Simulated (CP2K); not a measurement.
# CH4F2O3Si (SMILES OC(F)[Si](O)(O)F): PM6

What is the vertical ionisation energy of CH4F2O3Si at PM6? 

The results are computed with CP2K 2026.2.

5 further runs of the same task are left out: 1 that didn't finish, 4 set aside as unsound or not needed.

### Step 1. Starting point

CH4F2O3Si: 11 atoms, total charge 0, spin state singlet. As SMILES, `OC(F)[Si](O)(O)F`. The shape comes from a force field and isn't a relaxed structure. This is one conformer, not always the lowest.

Bond lengths: O1–C2 1.432 Å, C2–F3 1.378 Å, C2–Si4 1.941 Å, Si4–O5 1.598 Å, Si4–O6 1.627 Å, Si4–F7 1.633 Å, O1–H8 1.000 Å, C2–H9 1.126 Å, O5–H10 0.936 Å, O6–H11 0.983 Å. Some angles: O1–C2–F3 105.9°, O1–C2–Si4 119.0°, F3–C2–Si4 110.0°, C2–Si4–O5 116.9°, C2–Si4–O6 113.0°, C2–Si4–F7 105.5°, O5–Si4–O6 110.3°, O5–Si4–F7 105.9°, O6–Si4–F7 103.9°, O1–C2–H9 106.2°.

### Step 2. A single-point energy at PM6

File molecule.xyz:

```xyz
11

O     -1.221300    -1.421800     1.023100
C     -0.421200    -0.235200     1.059900
F     -1.245700     0.760400     1.538000
Si     0.459700     0.354900    -0.565400
O      1.491100     1.568100    -0.430100
O      1.131000    -0.866500    -1.405800
F     -0.736100     0.891600    -1.539400
H     -2.070600    -1.021600     1.366100
H      0.365600    -0.412100     1.845100
H      1.790800     1.929600    -1.240200
H      0.521800    -1.604300    -1.630800
```

File job.inp:

```
&GLOBAL
 PROJECT job
 RUN_TYPE ENERGY
 PRINT_LEVEL MEDIUM
&END GLOBAL

&FORCE_EVAL
 METHOD QS
 &DFT
  CHARGE 0
  MULTIPLICITY 1
  # Quickstep
  &QS
   METHOD PM6
   EPS_DEFAULT 1.0E-10
   &SE
    &COULOMB
     CUTOFF [angstrom] 50
     RC_RANGE [angstrom] 0
    &END COULOMB
    &EXCHANGE
     CUTOFF [angstrom] 50
     RC_RANGE [angstrom] 0
    &END EXCHANGE
   &END SE
  &END QS
  &POISSON
   PERIODIC NONE
   POISSON_SOLVER ANALYTIC
  &END POISSON
  &SCF
   SCF_GUESS ATOMIC
   EPS_SCF 1.0E-07
   MAX_SCF 80
   ADDED_MOS 4
   &DIAGONALIZATION
    ALGORITHM STANDARD
   &END DIAGONALIZATION
   &MIXING
    METHOD DIRECT_P_MIXING
    ALPHA 0.4
   &END MIXING
  &END SCF
  # extra output
  &PRINT
   &MOMENTS
    PERIODIC F
    REFERENCE COM
    MAX_MOMENT 1
   &END MOMENTS
   &MO ON
    ENERGIES T
    OCCUPATION_NUMBERS T
    NDIGITS 6
    &EACH
     QS_SCF 0
    &END EACH
    ADD_LAST NUMERIC
   &END MO
   &HIRSHFELD OFF
   &END HIRSHFELD
  &END PRINT
 &END DFT
 &SUBSYS
  &CELL
   ABC [angstrom] 13.9 13.5 13.5
   PERIODIC NONE
  &END CELL
  &TOPOLOGY
   COORD_FILE_NAME molecule.xyz
   COORD_FILE_FORMAT XYZ
   &CENTER_COORDINATES
   &END CENTER_COORDINATES
  &END TOPOLOGY
 &END SUBSYS
&END FORCE_EVAL
```

Run with:

```bash
$ OMP_NUM_THREADS=1 cp2k.psmp -i job.inp -o job.out
```

What it wrote:

```text
CP2K| version string:                                       CP2K version 2026.2
[...]
 GLOBAL| Method name                                                        CP2K
[...]
 GLOBAL| Run type                                                         ENERGY
[...]
                             - Atoms:                                         11
[...]
                             - Spherical basis functions:                     37
[...]
 Number of electrons:                                                         44
[...]
     1 P_Mix/Diag. 0.40E+00    0.0     0.71842328       -67.8444495638 -6.78E+01
[...]
    19 DIIS/Diag.  0.62E-07    0.0     0.00000007       -76.1047385569 -3.13E-13
  *** SCF run converged in    19 steps ***
  Core-core repulsion energy [eV]:                           4168.17970491105098
  Core Hamiltonian energy [eV]:                             -3501.07794613000806
  Two-electron integral energy [eV]:                        -5476.03402591300437
  Electronic energy [eV]:                                   -6239.09495908651024
  Total energy [eV]:                                        -2070.91525417545881
  Atomic reference energy [eV]:                              2056.84911626039593
  Heat of formation [kcal/mol]:                              -324.37287190040126
[...]
 SE_DIPOLE| Moment [Debye]         -1.16234953       0.17647655       0.82797548
 SE_DIPOLE| Derivative [a.u.]       0.00000000       0.00000000       0.00000000
 ENERGY| Total FORCE_EVAL ( QS ) energy [hartree]            -76.104738556929135
[...]
```

Wall time 0.28 s (1 thread of Arm Neoverse V1, shared host).

### Step 3. The doublet cation, same level

molecule.xyz is that of step 2.

File qs.inp:

```
&GLOBAL
   PROJECT_NAME qs
   RUN_TYPE ENERGY
   PRINT_LEVEL MEDIUM
&END GLOBAL

&FORCE_EVAL
   METHOD QUICKSTEP
   &DFT
      CHARGE 1
      MULTIPLICITY 2
      UKS T
      ! Quickstep
      &QS
         METHOD PM6
         EPS_DEFAULT 1.0E-10
         &SE
            &COULOMB
               CUTOFF [angstrom] 50
               RC_RANGE [angstrom] 0
            &END COULOMB
            &EXCHANGE
               CUTOFF [angstrom] 50
               RC_RANGE [angstrom] 0
            &END EXCHANGE
         &END SE
      &END QS
      &POISSON
         PERIODIC NONE
         POISSON_SOLVER ANALYTIC
      &END POISSON
      ! self-consistent field
      &SCF
         SCF_GUESS ATOMIC
         EPS_SCF 1.0E-07
         MAX_SCF 150
         ADDED_MOS 8
         &DIAGONALIZATION
            ALGORITHM STANDARD
         &END DIAGONALIZATION
         &MIXING
            METHOD DIRECT_P_MIXING
            ALPHA 0.4
         &END MIXING
      &END SCF
      &PRINT
         &MOMENTS
            PERIODIC F
            REFERENCE COM
            MAX_MOMENT 1
         &END MOMENTS
         &MO ON
            ENERGIES T
            OCCUPATION_NUMBERS T
            NDIGITS 6
            &EACH
               QS_SCF 0
            &END EACH
            ADD_LAST NUMERIC
         &END MO
         &HIRSHFELD OFF
         &END HIRSHFELD
      &END PRINT
   &END DFT
   &SUBSYS
      &CELL
         ABC 13.9 13.5 13.5
         PERIODIC NONE
      &END CELL
      &TOPOLOGY
         COORD_FILE_NAME molecule.xyz
         COORD_FILE_FORMAT XYZ
         &CENTER_COORDINATES
         &END CENTER_COORDINATES
      &END TOPOLOGY
   &END SUBSYS
&END FORCE_EVAL
```

Run with:

```bash
$ OMP_NUM_THREADS=1 cp2k.psmp -i qs.inp -o qs.out
```

What it wrote:

```text
CP2K| version string:                                       CP2K version 2026.2
[...]
 GLOBAL| Method name                                                        CP2K
[...]
 GLOBAL| Run type                                                         ENERGY
[...]
                             - Atoms:                                         11
[...]
                             - Spherical basis functions:                     37
[...]
 Number of electrons:                                                         22
[...]
     1 P_Mix/Diag. 0.40E+00    0.0     0.36499972       -67.3158834461 -6.73E+01
[...]
    28 DIIS/Diag.  0.11E-06    0.0     0.00000005       -75.7566269519 -2.98E-13
  *** SCF run converged in    28 steps ***
  Core-core repulsion energy [eV]:                           4168.17970491105098
  Core Hamiltonian energy [eV]:                             -3444.62952643816288
  Two-electron integral energy [eV]:                        -5569.98566828050025
  Electronic energy [eV]:                                   -6229.62236057841346
  Total energy [eV]:                                        -2061.44265566736203
  Atomic reference energy [eV]:                              2056.84911626039593
  Heat of formation [kcal/mol]:                              -105.92954360483104
[...]
 SE_DIPOLE| Moment [Debye]          1.31799849       3.81946887      -3.36803611
 SE_DIPOLE| Derivative [a.u.]       0.00000000       0.00000000       0.00000000
 ENERGY| Total FORCE_EVAL ( QS ) energy [hartree]            -75.756626951946771
[...]
```

Run time: 0.34 s. Hardware: 1 thread of Arm Neoverse V1, shared host.

### Step 4. Outcome

At PM6:

```
                                          quantity            value
                   singlet CH4F2O3Si: total energy     -76.10474 Eh
                  singlet CH4F2O3Si: dipole moment           1.44 D
                    singlet CH4F2O3Si: HOMO energy         -9.96 eV
                    singlet CH4F2O3Si: LUMO energy         -0.25 eV
                  singlet CH4F2O3Si: HOMO–LUMO gap          9.72 eV
              singlet CH4F2O3Si: heat of formation  -324.4 kcal/mol
                      doublet cation: total energy     -75.75663 Eh
doublet cation: HOMO energy (highest over α and β)        -17.22 eV
 doublet cation: LUMO energy (lowest over α and β)         -9.01 eV
                 doublet cation: heat of formation  -105.9 kcal/mol
vertical ionisation energy (to the doublet cation)         9.473 eV
```

What this shows: Removing an electron at fixed nuclei costs 9.47 eV (914 kJ/mol).
